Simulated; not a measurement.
**Exchange and kinetic functionals tested on atomic densities: Rf³⁺, As³⁺, P⁴⁺, Ca, At²⁺**

One table from this session's results is given with a row withheld; the runs are named, their logs left out.

Program: a radial shooting solver on a logarithmic mesh, Libxc functionals. Level of theory: non-relativistic Kohn-Sham, exchange-only LDA, spin-polarised, spherical densities, point nucleus; open shells are filled with parallel spins first. These are calculated values, not measurements, unless marked.

**Starting point**

| Property | Result |
| --- | --- |
| species | Rf³⁺ ([Rn] 5f14 7s1), As³⁺ ([Ar] 3d10 4s2), P⁴⁺ ([Ne] 3s1), Ca ([Ar] 4s2), At²⁺ ([Hg] 6p3) |

Set-up of the first run:

The run's settings:

```text
Z 104
configuration [Rn] 5f14 7s1
relativity non-relativistic
functional lda,
spin polarised
nucleus point
```

Steps of the session up to this table: Rf³⁺, [Rn] 5f14 7s1.

One table of the session follows, with a row left open; its other results are not shown here.

It belongs to the step «Rf³⁺, [Rn] 5f14 7s1». Sizes of the orbitals, from the radial functions (bohr):

| level | <r> | outermost maximum (interpolated) | 90 % within | nodes |
| --- | --- | --- | --- | --- |
| 6s up | 1.390 | 1.27 | 1.97 | 5 |
| 6s down | 1.386 | 1.27 | 1.96 | 5 |
| 5f up | 0.8798 | 0.717 | 1.36 | 1 |
| 5f down | 0.8790 | 0.716 | 1.36 | 1 |
| 6p up | 1.540 | 1.37 | 2.21 | 4 |
| 6p down | ? | ? | ? | ? |
| 7s up | 3.174 | 2.96 | 4.45 | 6 |
| 7s down | 3.136 | 2.89 | 4.43 | 6 |

Estimate the missing values for 6p down.

The run gave: <r>: 1.531; outermost maximum (interpolated): 1.37; 90 % within: 2.19; nodes: 4. In the column «<r>» it lies between 6s up (1.390) and 6p up (1.540).

Time and hardware: 5 timed runs behind this needed 0.15 to 0.5 s of wall time each (median 0.23 s), on one thread (processor not recorded).
